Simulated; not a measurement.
# RbCl: the cost of one run

Program: an electronic-structure code. Level of theory: DFT PBEsol, scalar-relativistic, plane waves, PAW. These are calculated values, not measurements.

### 1 The structure to begin with

It takes space group Pm-3m (No. 221, cubic). Conventional cell: a = 3.936 Å, b = 3.936 Å, c = 3.936 Å, α = 90.00°, β = 90.00°, γ = 90.00°. Rb (site symmetry m-3m) is surrounded by 8 Cl at 3.41 Å. Cl (site symmetry m-3m) is surrounded by 8 Rb at 3.41 Å.

Structure file:

```
CELL_PARAMETERS angstrom
3.93597 0.00000 0.00000
0.00000 3.93597 0.00000
0.00000 0.00000 3.93597
ATOMIC_POSITIONS crystal
Rb 0.00000 0.00000 0.00000
Cl 0.50000 0.50000 0.50000
```

The structure comes from the Materials Project (structure only).

### 2 A distortion that keeps the symmetry

What differs from the listed cell: strain xx, yy, zz, yz, xz, xy = +3.4, +3.4, +3.4, +0.0, +0.0, +0.0 %.

Input file input.yaml:

```yaml
crystal:
  lattice:
    - [4.0710530179, 0.0, 0.0]
    - [0.0, 4.0710530179, 0.0]
    - [0.0, 0.0, 4.0710530179]
  atoms:
    - { symbol: Rb, position: [0.0, 0.0, 0.0] }
    - { symbol: Cl, position: [0.5, 0.5, 0.5] }
basis:
  ecutwfc: 420
kpoints:
  mp_grid: { grid: [6, 6, 6] }
hamiltonian:
  xc: pbesol
scf:
  occupations: { method: gaussian, width: 0.02 }
output:
  forces: true
  stress: true
  eigenvalues: true
```

Run with:

```console
$ dft run input.yaml --threads 1 --pin off --max-ram 1331MiB --backend cpu --events-out ev --progress --plain --runs-dir out
```

Q: Estimate wall time and peak memory on 1 thread of an x86-64 CPU, shared host.

About 2.6 s, with a peak of 0.32 GiB.
